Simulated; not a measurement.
# MgZr2O2: from a guess to a relaxed structure, part 3 of 4

The task: take a trial cell of MgZr2O2 to zero force and stress.

DFT PBE, scalar-relativistic, plane waves, PAW. The steps go on from the part before.

### 4 Spin check on a coarse mesh

Contents of input.yaml:

```yaml
crystal:
  lattice:
    - [3.5303356659, 0.0, 0.0]
    - [-1.765167833, 3.0573603706, 0.0]
    - [0.0, 0.0, 9.2236420389]
  atoms:
    - { symbol: Mg, position: [0.0, 0.0, 0.0] }
    - { symbol: Zr, position: [0.0, 0.0, 0.3474216997], spin: 1.0 }
    - { symbol: Zr, position: [0.0, 0.0, 0.6525783003], spin: 1.0 }
    - { symbol: O, position: [0.3333333333, 0.6666666667, 0.0] }
    - { symbol: O, position: [0.6666666667, 0.3333333333, 0.0] }
basis:
  ecutwfc: 420
kpoints:
  mp_grid: { grid: [6, 6, 2] }
hamiltonian:
  xc: pbe
scf:
  occupations: { method: gaussian, width: 0.1 }
  lower_state_search: "off"
output:
  forces: true
  stress: true
  eigenvalues: true
  populations: true
magnetization:
  spin_polarized: true
```

Started as:

```bash
$ dft run input.yaml --threads 1 --pin off --max-ram 2560MiB --backend cpu --events-out ev --progress --plain --runs-dir out
```

Log, cut to the lines that bear on the results:

```text
[...]
SCF converged after 19 iterations
Magnetization: -0.0000 μB (23.0000 up, 23.0000 down)
Absolute magnetization: 0.0000 μB (∫|ρ↑−ρ↓|, with the PAW one-centre terms)
Spin contamination: 0.0000 ħ² per cell (⟨S²⟩ above its minimum at these occupations)
[...]
       -0.000000       0.051985       0.000000
        0.000000       0.000000       0.013602
  P = ⅓ Tr σ = 0.0392 GPa (0.392 kbar)
--- Band table (eV; the first three rows and the last of 28) ---
[...]
--- Löwdin populations: 5 sites ---
  site symbol       q [e]    m [muB]
     0     Mg      8.4254    -0.0000
     1     Zr     11.8502    -0.0000
     2     Zr     11.8502    -0.0000
     3      O      6.7983    -0.0000
     4      O      6.7983    -0.0000
  spilling = 0.006038 (of n_electrons = 46.000000)
```

Wall time 10 s (1 thread of Arm Neoverse V1, shared host); peak memory 0.39 GiB.

Site by site:

```
atom  Löwdin electrons
 Mg1              8.43
 Zr2             11.85
 Zr3             11.85
  O4              6.80
  O5              6.80
```

The Löwdin counts miss 0.28 of the 46 electrons, which the atomic orbitals do not span, so they are no charges.

The same cell is solved with trial moments on Zr. The largest site moment that stays is 0.00 μB and the cell's total 0.00 μB. The workflow keeps spin only above 0.25 μB on a site, so the next run goes without spin.

### 5 Relaxation on the finer mesh

The end of the coarse run is made exact in the group found at a tolerance of 0.06 Å and reduced to its primitive cell.

Contents of input.yaml:

```yaml
crystal:
  lattice:
    - [3.5303356659, 0.0, 0.0]
    - [-1.765167833, 3.0573603706, 0.0]
    - [0.0, 0.0, 9.2236420389]
  atoms:
    - { symbol: Mg, position: [0.0, 0.0, 0.0] }
    - { symbol: Zr, position: [0.0, 0.0, 0.3474216997] }
    - { symbol: Zr, position: [0.0, 0.0, 0.6525783003] }
    - { symbol: O, position: [0.3333333333, 0.6666666667, 0.0] }
    - { symbol: O, position: [0.6666666667, 0.3333333333, 0.0] }
basis:
  ecutwfc: 420
kpoints:
  mp_grid: { grid: [12, 12, 4] }
hamiltonian:
  xc: pbe
scf:
  occupations: { method: gaussian, width: 0.1 }
output:
  forces: true
  stress: true
  eigenvalues: true
  write_density: true
  write_potential: true
  elf: true
  volumetric_format: npy
relax:
  adjacent_minimum: "off"
  f_tol: 0.01
  max_steps: 80
  cell: { stress_tol: 0.05 }
```

Started as:

```bash
$ dft run input.yaml --threads 1 --pin off --max-ram 2560MiB --backend cpu --events-out ev --progress --plain --runs-dir out
```

Log:

```text
Warning: RAYON_NUM_THREADS=1 ignored (pool sized by the plan → 1); use --threads N
[... 10 set-up lines as earlier in the session ...]
Crystal: 5 atoms, lattice volume = 99.555 Å³
Basis set: ecut = 420 eV, 1945 PW (Γ), exchange–correlation on 48×48×128 points (8 copies of the dense FFT grid, shifted against one another)
Bands: 28, of which v1, the nominal top of the filled ones, is band 23 counted from 1 (22 counted from 0)
[... 1 set-up line as earlier in the session ...]
Space group: P6/mmm (ITA 191), of the structure as read, at distance tolerance 4.6e-5 Å
k-points: 57 of 576
[... 10 set-up lines as earlier in the session ...]
SCF iter   1: F=—  HF=-11420.005980 eV  |F-HF|=—  |Δ(HF+E_count)|=         —  Δρ=3.27e-2  dr2=5.04e0  ethr=1.77e-3  ⟨swp⟩=4.7  Hψ=6434  notcnv=0
preconditioner: auto → Kerker (q_TF=auto, 2.399 Å⁻¹)  [metal: Δε(μ)=0.017 eV  Ē_g=3.659 eV  σ=0.100 eV  W_gap=0.10  n_scr=24 (ndim 8)  ℏωp=15.9 eV  f_vac=0.000  D(μ)=5.71/eV (n_scr^D=50)]
SCF iter   2: F=—  HF=-11419.818266 eV  |F-HF|=—  |Δ(HF+E_count)|=   1.88e-1  Δρ=1.22e-2  dr2=1.25e0  ethr=1.77e-3  ⟨swp⟩=1.4  Hψ=2080  notcnv=0  defer=1
SCF iter   3: F=—  HF=-11419.739674 eV  |F-HF|=—  |Δ(HF+E_count)|=   7.86e-2  Δρ=4.37e-3  dr2=2.38e-1  ethr=1.77e-3  ⟨swp⟩=1.7  Hψ=1620  notcnv=0  defer=1
SCF iter   4: F=—  HF=-11419.721364 eV  |F-HF|=—  |Δ(HF+E_count)|=   1.83e-2  Δρ=3.85e-3  dr2=3.72e-2  ethr=5.17e-4  ⟨swp⟩=1.2  Hψ=2063  notcnv=0  defer=14
SCF iter   5: F=—  HF=-11419.720184 eV  |F-HF|=—  |Δ(HF+E_count)|=   1.18e-3  Δρ=7.24e-4  dr2=4.17e-3  ethr=8.09e-5  ⟨swp⟩=1.0  Hψ=1579  notcnv=0  defer=14
SCF iter   6: F=—  HF=-11419.720020 eV  |F-HF|=—  |Δ(HF+E_count)|=   1.64e-4  Δρ=3.01e-4  dr2=6.37e-4  ethr=9.06e-6  ⟨swp⟩=1.1  Hψ=1586  notcnv=0  defer=14
SCF iter   7: F=—  HF=-11419.719992 eV  |F-HF|=—  |Δ(HF+E_count)|=   2.78e-5  Δρ=4.93e-5  dr2=8.02e-6  ethr=1.38e-6  ⟨swp⟩=1.0  Hψ=1580  notcnv=0  defer=14
SCF iter   8: F=—  HF=-11419.719946 eV  |F-HF|=—  |Δ(HF+E_count)|=   4.60e-5  Δρ=2.44e-5  dr2=1.36e-6  ethr=1.74e-8  ⟨swp⟩=2.0  Hψ=2819  notcnv=0  defer=14
SCF iter   9: F=—  HF=-11419.719946 eV  |F-HF|=—  |Δ(HF+E_count)|=   1.56e-7  Δρ=1.22e-5  dr2=5.61e-7  ethr=2.96e-9  ⟨swp⟩=2.0  Hψ=1758  notcnv=0  defer=14
SCF iter  10: F=-11419.719946 eV  HF=-11419.719946 eV  |F-HF|=8.97e-8  |Δ(HF+E_count)|=   2.02e-8  Δρ=5.22e-6  dr2=9.35e-8  ethr=2.17e-10  ⟨swp⟩=7.4  Hψ=10055  notcnv=0
SCF 1 converged in 10 iterations: F = -11419.719946 eV  dr2 = 9.35e-8
relax step   1: F+E_penalty+E_count = -11419.71994607 eV  Δ(F+E_penalty+E_count) = +0.000e0 eV  max|allowed force component| = 1.036e-1 eV/Å  Δτ_max = 0.0000 Å  P = +0.182 GPa  Ω = 99.555 Å³  (10 SCF iters, dr2 threshold 1.00e-7 eV, accepted)
Crystal: 5 atoms, lattice volume = 99.186 Å³
[... 2 set-up lines as earlier in the session ...]
iter 1 solved again at ethr=2.29e-4 eV; its pass at ethr=3.10e-3 eV (dr2=1.05e-1 eV) is discarded
SCF iter   1: F=—  HF=-11419.729642 eV  |F-HF|=—  |Δ(HF+E_count)|=         —  Δρ=5.19e-3  dr2=1.06e-1  ethr=2.29e-4  ⟨swp⟩=1.0  Hψ=6927  notcnv=0
preconditioner: auto → Kerker (q_TF=auto, 2.400 Å⁻¹)  [metal: Δε(μ)=0.012 eV  Ē_g=3.770 eV  σ=0.100 eV  W_gap=0.07  n_scr=24 (ndim 8)  ℏωp=16.2 eV  f_vac=0.000  D(μ)=5.01/eV (n_scr^D=50)]
SCF iter   2: F=—  HF=-11419.725375 eV  |F-HF|=—  |Δ(HF+E_count)|=   4.27e-3  Δρ=2.17e-3  dr2=2.45e-2  ethr=2.29e-4  ⟨swp⟩=1.0  Hψ=1596  notcnv=0
SCF iter   3: F=—  HF=-11419.723951 eV  |F-HF|=—  |Δ(HF+E_count)|=   1.42e-3  Δρ=4.89e-4  dr2=4.73e-4  ethr=5.32e-5  ⟨swp⟩=1.7  Hψ=1637  notcnv=0
SCF iter   4: F=—  HF=-11419.723832 eV  |F-HF|=—  |Δ(HF+E_count)|=   1.19e-4  Δρ=1.39e-4  dr2=7.73e-5  ethr=1.03e-6  ⟨swp⟩=2.1  Hψ=2180  notcnv=0
SCF iter   5: F=—  HF=-11419.723824 eV  |F-HF|=—  |Δ(HF+E_count)|=   8.68e-6  Δρ=4.58e-5  dr2=2.80e-6  ethr=1.68e-7  ⟨swp⟩=2.0  Hψ=2718  notcnv=0
SCF iter   6: F=-11419.723823 eV  HF=-11419.723823 eV  |F-HF|=8.06e-8  |Δ(HF+E_count)|=   2.24e-7  Δρ=1.45e-5  dr2=3.03e-7  ethr=1.09e-9  ⟨swp⟩=9.7  Hψ=13477  notcnv=0
SCF 2 converged in 6 iterations: F = -11419.723823 eV  dr2 = 3.03e-7
  Residual-converged pass: ⟨swp⟩=1.0  Hψ=1825  notcnv=0  max |occ|·‖R‖ = 7.1e-9 eV (tolerance 1.0e-8 eV)  dr2=3.03e-7  dr2_onsite=1.58e-8  max |Δocc| = 7.8e-11
relax step   2: F+E_penalty+E_count = -11419.72382321 eV  Δ(F+E_penalty+E_count) = -3.877e-3 eV  max|allowed force component| = 1.146e-1 eV/Å  Δτ_max = 0.0076 Å  P = +0.332 GPa  Ω = 99.186 Å³  energy of the carried Pulay correction = +5.277e-4 eV  (6 SCF iters, dr2 threshold 5.00e-7 eV, accepted)
Crystal: 5 atoms, lattice volume = 98.742 Å³
Basis set: ecut = 420 eV, 1897 PW (Γ), exchange–correlation on 48×48×128 points (8 copies of the dense FFT grid, shifted against one another)
iter 1 solved again at ethr=2.49e-5 eV; its pass at ethr=3.10e-3 eV (dr2=1.14e-2 eV) is discarded
SCF iter   1: F=—  HF=-11419.728610 eV  |F-HF|=—  |Δ(HF+E_count)|=         —  Δρ=2.45e-3  dr2=1.14e-2  ethr=2.49e-5  ⟨swp⟩=1.9  Hψ=7939  notcnv=0
preconditioner: auto → Kerker (q_TF=auto, 2.402 Å⁻¹)  [metal: Δε(μ)=0.004 eV  Ē_g=3.798 eV  σ=0.100 eV  W_gap=0.02  n_scr=24 (ndim 8)  ℏωp=16.2 eV  f_vac=0.000  D(μ)=5.21/eV (n_scr^D=50)]
SCF iter   2: F=—  HF=-11419.728030 eV  |F-HF|=—  |Δ(HF+E_count)|=   5.81e-4  Δρ=1.24e-3  dr2=3.84e-3  ethr=2.48e-5  ⟨swp⟩=1.0  Hψ=1596  notcnv=0
SCF iter   3: F=—  HF=-11419.727739 eV  |F-HF|=—  |Δ(HF+E_count)|=   2.91e-4  Δρ=2.13e-4  dr2=1.16e-4  ethr=8.35e-6  ⟨swp⟩=2.0  Hψ=1805  notcnv=0
SCF iter   4: F=—  HF=-11419.727677 eV  |F-HF|=—  |Δ(HF+E_count)|=   6.17e-5  Δρ=5.48e-5  dr2=8.12e-6  ethr=2.52e-7  ⟨swp⟩=2.0  Hψ=2129  notcnv=0
iter 5 did not close the SCF: its close was put off for the readings that it lacked (scf_convergence_deferred on its scf_iter line)
SCF iter   5: F=-11419.727676 eV  HF=-11419.727676 eV  |F-HF|=1.43e-7  |Δ(HF+E_count)|=   8.07e-7  Δρ=1.90e-5  dr2=3.86e-7  ethr=1.76e-8  ⟨swp⟩=2.3  Hψ=2384  notcnv=0
SCF iter   6: F=-11419.727676 eV  HF=-11419.727676 eV  |F-HF|=9.18e-9  |Δ(HF+E_count)|=   3.67e-8  Δρ=4.95e-6  dr2=2.26e-8  ethr=8.39e-10  ⟨swp⟩=6.2  Hψ=10992  notcnv=0
SCF 3 converged in 6 iterations: F = -11419.727676 eV  dr2 = 2.26e-8
relax step   3: F+E_penalty+E_count = -11419.72767600 eV  Δ(F+E_penalty+E_count) = -3.853e-3 eV  max|allowed force component| = 3.430e-2 eV/Å  Δτ_max = 0.0167 Å  P = +0.104 GPa  Ω = 98.742 Å³  energy of the carried Pulay correction = +1.165e-3 eV  (6 SCF iters, dr2 threshold 5.00e-7 eV, accepted)
Crystal: 5 atoms, lattice volume = 98.340 Å³
Basis set: ecut = 420 eV, 1873 PW (Γ), exchange–correlation on 48×48×128 points (8 copies of the dense FFT grid, shifted against one another)
iter 1 solved again at ethr=3.33e-6 eV; its pass at ethr=3.10e-3 eV (dr2=1.53e-3 eV) is discarded
SCF iter   1: F=—  HF=-11419.728974 eV  |F-HF|=—  |Δ(HF+E_count)|=         —  Δρ=1.62e-3  dr2=1.51e-3  ethr=3.33e-6  ⟨swp⟩=2.1  Hψ=7878  notcnv=0
preconditioner: auto → Kerker (q_TF=auto, 2.404 Å⁻¹)  [metal: Δε(μ)=0.004 eV  Ē_g=3.801 eV  σ=0.100 eV  W_gap=0.02  n_scr=24 (ndim 8)  ℏωp=16.3 eV  f_vac=0.000  D(μ)=4.99/eV (n_scr^D=50)]
SCF iter   2: F=—  HF=-11419.728823 eV  |F-HF|=—  |Δ(HF+E_count)|=   1.51e-4  Δρ=8.48e-4  dr2=4.97e-4  ethr=3.28e-6  ⟨swp⟩=1.2  Hψ=1608  notcnv=0
SCF iter   3: F=—  HF=-11419.728766 eV  |F-HF|=—  |Δ(HF+E_count)|=   5.71e-5  Δρ=1.10e-4  dr2=3.03e-5  ethr=1.08e-6  ⟨swp⟩=2.0  Hψ=2331  notcnv=0
SCF iter   4: F=—  HF=-11419.728730 eV  |F-HF|=—  |Δ(HF+E_count)|=   3.62e-5  Δρ=3.80e-5  dr2=3.52e-6  ethr=6.58e-8  ⟨swp⟩=2.0  Hψ=2271  notcnv=0
SCF iter   5: F=—  HF=-11419.728730 eV  |F-HF|=—  |Δ(HF+E_count)|=   3.73e-7  Δρ=1.10e-5  dr2=1.88e-7  ethr=7.66e-9  ⟨swp⟩=2.5  Hψ=2613  notcnv=0
SCF iter   6: F=-11419.728730 eV  HF=-11419.728730 eV  |F-HF|=1.15e-8  |Δ(HF+E_count)|=   7.72e-9  Δρ=3.46e-6  dr2=1.46e-8  ethr=1.68e-10  ⟨swp⟩=8.0  Hψ=9876  notcnv=0
SCF 4 converged in 6 iterations: F = -11419.728730 eV  dr2 = 1.46e-8
relax step   4: F+E_penalty+E_count = -11419.72872956 eV  Δ(F+E_penalty+E_count) = -1.054e-3 eV  max|allowed force component| = 3.309e-3 eV/Å  Δτ_max = 0.0107 Å  P = +0.022 GPa  Ω = 98.340 Å³  energy of the carried Pulay correction = +1.746e-3 eV  (6 SCF iters, dr2 threshold 7.73e-8 eV, accepted)
Initial wavefunctions: pseudopotential atomic-orbital guess (no wavefunctions were taken with the density)
iter 1 solved again at ethr=5.48e-8 eV; its pass at ethr=3.10e-3 eV (dr2=2.52e-5 eV) is discarded
SCF iter   1: F=—  HF=-11419.727074 eV  |F-HF|=—  |Δ(HF+E_count)|=         —  Δρ=1.06e-4  dr2=1.58e-6  ethr=5.48e-8  ⟨swp⟩=3.2  Hψ=11053  notcnv=0
preconditioner: auto → Kerker (q_TF=auto, 2.404 Å⁻¹)  [metal: Δε(μ)=0.003 eV  Ē_g=3.803 eV  σ=0.100 eV  W_gap=0.02  n_scr=24 (ndim 8)  ℏωp=16.3 eV  f_vac=0.000  D(μ)=5.04/eV (n_scr^D=50)]
SCF iter   2: F=—  HF=-11419.727042 eV  |F-HF|=—  |Δ(HF+E_count)|=   3.16e-5  Δρ=5.25e-5  dr2=3.80e-7  ethr=3.44e-9  ⟨swp⟩=2.0  Hψ=2900  notcnv=0
SCF iter   3: F=—  HF=-11419.727044 eV  |F-HF|=—  |Δ(HF+E_count)|=   1.78e-6  Δρ=1.27e-5  dr2=8.81e-8  ethr=8.26e-10  ⟨swp⟩=2.0  Hψ=2145  notcnv=0
SCF iter   4: F=—  HF=-11419.727044 eV  |F-HF|=—  |Δ(HF+E_count)|=   1.08e-7  Δρ=3.46e-6  dr2=1.10e-8  ethr=1.92e-10  ⟨swp⟩=2.0  Hψ=2696  notcnv=0
SCF iter   5: F=—  HF=-11419.727044 eV  |F-HF|=—  |Δ(HF+E_count)|=   1.28e-9  Δρ=9.33e-7  dr2=1.55e-9  ethr=2.40e-11  ⟨swp⟩=2.0  Hψ=1938  notcnv=0
SCF iter   6: F=—  HF=-11419.727044 eV  |F-HF|=—  |Δ(HF+E_count)|=  2.04e-10  Δρ=3.45e-7  dr2=2.60e-10  ethr=3.37e-12  ⟨swp⟩=2.0  Hψ=1938  notcnv=0
SCF iter   7: F=-11419.727044 eV  HF=-11419.727044 eV  |F-HF|=9.09e-12  |Δ(HF+E_count)|=  1.09e-11  Δρ=5.29e-8  dr2=1.72e-12  ethr=1.00e-12  ⟨swp⟩=6.0  Hψ=7694  notcnv=0
SCF 5 converged in 7 iterations: F = -11419.727044 eV  dr2 = 1.72e-12
relax step   5: F+E_penalty+E_count = -11419.72704401 eV  Δ(F+E_penalty+E_count) = +1.686e-3 eV  max|allowed force component| = 2.935e-3 eV/Å  Δτ_max = 0.0000 Å  P = -0.009 GPa  Ω = 98.340 Å³  stress off target by 9.35e-3 GPa  SCF on the basis re-selected at this cell (its energy is not comparable with the rows above)  (7 SCF iters)
basis re-selected at this cell: Δ(F+E_penalty+E_count) = +1.686e-3 eV, ΔP = -0.031 GPa vs the last step (what re-selecting the basis moved, of the pressure what is left beyond the Pulay correction that the steps carried, after the strain that the cell walked since its last selection, with what the two solves' SCF thresholds leave and, on support functions, any second-order correction that the steps lacked; it is no measure of the basis error at this ecutwfc). This SCF's stress stands 9.35e-3 GPa from its target on what of the cell is left free (relax.cell.stress_tol is 5.00e-2 GPa) and its largest allowed force component is 2.94e-3 eV/Å (relax.f_tol is 1.00e-2 eV/Å): within both
SCF converged after 7 iterations
Free energy (F): -11419.727044 eV
Harris-Foulkes:  -11419.727044 eV  (|F-HF|=9.09e-12)
Internal energy: -11419.701846 eV  (E = F + TS)
E sigma→0 (E₀):  -11419.714445 eV
Entropy (-TS):   -0.025198 eV (-5.040 meV/atom)
Fermi energy:    8.226375 eV
--- Per-component energies (eV) ---
  E_band       = -647.984493
  E_kinetic    = 1081.396535
  E_local      = -4605.833420  (includes V_loc(G=0)·N_el)
  E_nonlocal   = 356.223762
  E_hartree    = 1688.861697
  E_xc         = -494.527606
  E_vxc        = -600.349195  (∫ρ·V_xc dr)
  E_paw        = -6514.577129  (= ΣΔE_a)
  E_vpaw       = -257.150310  (= ΣTr[D̂ρ^β])
  E_aug_tail   = 0.004775  (compensation charges beyond the density's cutoff)
  E_ewald      = -2931.250461
  E_smearing   = -0.025198  (= −TS)
  E_closure    = 0.000000  (closes the sum)
  Σ components = -11419.727044   (vs F -11419.727044, Δ=0.00e0)
--- Forces (eV/Å), atoms counted from 1 ---
  atom   1  Mg     0.00000000     0.00000000     0.00000000
  atom   2  Zr     0.00000000     0.00000000     0.00293501
  atom   3  Zr     0.00000000     0.00000000    -0.00293501
  atom   4  O      0.00000000    -0.00000000     0.00000000
  atom   5  O      0.00000000     0.00000000     0.00000000
  max |Σ_I F_I| component: 7.46e-17 eV/Å
--- Stress (GPa, compression-positive) ---
       -0.009348       0.000000       0.000000
        0.000000      -0.009348       0.000000
        0.000000       0.000000      -0.007367
  P = ⅓ Tr σ = -0.0087 GPa (-0.087 kbar)
--- Band table (eV; the first three rows and the last of 57) ---
  k-point 0: bands = ["-65.7753", "-41.0592", "-40.9587", "-32.6696", "-32.4676", "-32.4676", "-19.3258", "-18.9511", "-18.9511", "-18.8678", "-18.8678", "-18.5709", "-11.3964", "-6.6491", "3.1989", "3.4014", "3.4014", "4.2012", "6.2593", "7.4154", "7.4154", "7.4658", "7.8457", "8.9929", "8.9929", "9.3330", "9.5056", "9.5056"]
  k-point 1: bands = ["-65.7753", "-41.0592", "-40.9587", "-32.6696", "-32.4676", "-32.4676", "-19.3255", "-18.9511", "-18.9511", "-18.8678", "-18.8678", "-18.5713", "-11.3962", "-6.6491", "3.0817", "3.4012", "3.4012", "4.4819", "6.0013", "7.4176", "7.4176", "7.6210", "7.8446", "8.9897", "8.9897", "9.0989", "9.5094", "9.5094"]
  k-point 2: bands = ["-65.7753", "-41.0592", "-40.9587", "-32.6696", "-32.4676", "-32.4676", "-19.3252", "-18.9511", "-18.9511", "-18.8678", "-18.8678", "-18.5717", "-11.3960", "-6.6491", "2.9924", "3.4012", "3.4012", "4.8233", "5.6736", "7.4200", "7.4200", "7.7796", "7.8443", "8.8775", "8.9866", "8.9866", "9.5131", "9.5131"]
  k-point 56: bands = ["-65.7745", "-41.0307", "-40.9314", "-32.6683", "-32.4807", "-32.4807", "-19.2781", "-19.1399", "-19.1399", "-19.0449", "-19.0449", "-18.5386", "-9.3344", "-9.3344", "1.5730", "5.5230", "5.5230", "6.0127", "6.0127", "7.3635", "7.3635", "7.8700", "8.5955", "8.5955", "8.6911", "8.6911", "9.7086", "10.5659"]
--- Relaxed structure (4 steps of the walk, 4 accepted, 1 SCFs on fresh bases) ---
  F+E_penalty+E_count = -11419.72704401 eV   max|allowed force component| = 2.935e-3 eV/Å   (the final SCF, on the basis selected at the relaxed cell)
  cell:  # Å, volume = 98.3396 Å³
    - [3.5469908201630442, 2.9003668463316874e-11, 0.0]
    - [-1.77349541010664, 3.0717841572368956, 0.0]
    - [0.0, 0.0, 9.025631261952503]
  atoms:
    - { symbol: Mg, position: [2.7190462257723943e-34, 6.420059671556178e-34, 0.0] }
    - { symbol: Zr, position: [-4.944052140393015e-34, -3.632609397119828e-34, 0.34527287885404745] }
    - { symbol: Zr, position: [-3.630345004356867e-36, -1.1637998603349587e-33, 0.6547271211459527] }
    - { symbol: O, position: [0.3333333333333333, 0.6666666666666667, 0.0] }
    - { symbol: O, position: [0.6666666666666667, 0.33333333333333326, 0.0] }
```

Wall time 48 s (1 thread of Arm Neoverse V1, shared host); peak memory 0.44 GiB.

The steps of the relaxation:

| step | energy from step 1 (eV/cell) | largest force component (eV/Å) | pressure (GPa) | volume (Å³) |
| --- | --- | --- | --- | --- |
| 1 | 0.0000 | 0.1036 | 0.18 | 99.56 |
| 2 | -0.0039 | 0.1146 | 0.33 | 99.19 |
| 3 | -0.0077 | 0.0343 | 0.10 | 98.74 |
| 4 | -0.0088 | 0.0033 | 0.02 | 98.34 |
| 5 | -0.0071 | 0.0029 | -0.01 | 98.34 |

Step 1 is the start. Step 5 repeats the geometry before it on a plane-wave basis chosen anew for that cell, so its energy need not be comparable with the rows above.

|  | before | after | change |
| --- | --- | --- | --- |
| a (Å) | 3.530 | 3.547 | +0.5 % |
| b (Å) | 3.530 | 3.547 | +0.5 % |
| c (Å) | 9.224 | 9.026 | -2.1 % |
| volume (Å³/atom) | 19.91 | 19.67 | -1.2 % |
| shortest distance (Å) | 2.038 | 2.048 | +0.5 % |
| space group (0.01 Å) | P6/mmm | P6/mmm | same |

Forces and stress were held to the start's 24 operations: a distortion of lower symmetry was not tested.

Density in a lattice plane of the grid's cell (edges 3.55 and 9.03 Å, at 0.000 of the third edge), which holds Mg and Zr.

Ten even steps from ' ' (0.04 e/Å³) to '@' (31.42 e/Å³):
```
::                  
                    
                    
                    
                    
....              ..
  ..              ..
..                  
                    
                    
                    
..                  
  ..              ..
....              ..
                    
                    
                    
                    
::                  
@@--              --
```
Columns run along the first of these edges and rows up along the second, over one cell in 10 and 20 even steps from the bottom left corner. Atoms in the plane (fractional): Mg at (0.00, 0.00), Zr at (1.00, 0.35), Zr at (1.00, 0.65).

ELF in the same plane.

Ten even steps from '0' (0.02) to '9' (0.79):
```
5400111004
0000000000
3210000012
5410010014
9820121028
7982242289
0794242497
9961242169
7521343125
8754454457
7521343125
9961242169
0794242497
7982242289
9820121028
5410010014
3210000012
0000000000
5400111004
1410111014
```
Columns run along the first of these edges and rows up along the second, over one cell in 10 and 20 even steps from the bottom left corner. Atoms in the plane (fractional): Mg at (0.00, 0.00), Zr at (1.00, 0.35), Zr at (1.00, 0.65).

Both are smooth fields of the valence electrons: close to the nuclei they are not physical.

Maxima of ELF outside the ion cores: 0.86 beside O, off the lines to its neighbours, 0.6 Å from O; 0.82 on the O–Mg line, 0.7 Å from O; 0.64 on the Zr–Zr line, 1.4 Å from Zr.

### 6 Variant: dr2_threshold 1.0e-11

Contents of input.yaml:

```yaml
crystal:
  lattice:
    - [3.5469908202, 0.0, 0.0]
    - [-1.7734954101, 3.0717841572, 0.0]
    - [0.0, 0.0, 9.025631262]
  atoms:
    - { symbol: Mg, position: [0.0, 0.0, 0.0] }
    - { symbol: Zr, position: [0.0, 0.0, 0.3452728789] }
    - { symbol: Zr, position: [0.0, 0.0, 0.6547271211] }
    - { symbol: O, position: [0.3333333333, 0.6666666667, 0.0] }
    - { symbol: O, position: [0.6666666667, 0.3333333333, 0.0] }
basis:
  ecutwfc: 420
kpoints:
  mp_grid: { grid: [12, 12, 4] }
hamiltonian:
  xc: pbe
scf:
  occupations: { method: gaussian, width: 0.1 }
  convergence: { dr2_threshold: 1.0e-11 }
output:
  forces: true
  eigenvalues: true
  stress: true
```

Started as:

```bash
$ dft run input.yaml --threads 1 --pin off --max-ram 2560MiB --backend cpu --events-out ev --progress --plain --runs-dir out
```

Log, cut to the lines that bear on the results:

```text
Warning: RAYON_NUM_THREADS=1 ignored (pool sized by the plan → 1); use --threads N
[...]
[... 5 set-up lines as earlier in the session ...]
[...]
Crystal: 5 atoms, lattice volume = 98.340 Å³
[...]
  atom   2  Zr     0.00000000     0.00000000     0.00293434
  atom   3  Zr    -0.00000000    -0.00000000    -0.00293434
  atom   4  O      0.00000000    -0.00000000    -0.00000000
  atom   5  O     -0.00000000     0.00000000     0.00000000
[...]
--- Stress (GPa, compression-positive) ---
       -0.009349      -0.000000      -0.000000
       -0.000000      -0.009349      -0.000000
       -0.000000      -0.000000      -0.007368
  P = ⅓ Tr σ = -0.0087 GPa (-0.087 kbar)
--- Band table (eV; the first three rows and the last of 57) ---
[... band rows left out ...]
[...]
```

Wall time 11 s (1 thread of Arm Neoverse V1, shared host); peak memory 0.41 GiB.

```
    run     ending  energy change  pressure (GPa)  gap (eV)  force (eV/Å)  cycles  time
 step 5  converged              0             0.0      0.00          0.00       -  48 s
variant  converged   0.0 meV/atom             0.0      0.00          0.00      12  11 s
```

Same state: the changed convergence setting leaves the energy within 0.5 meV/atom.

(Part 3 of 4 ends here.)
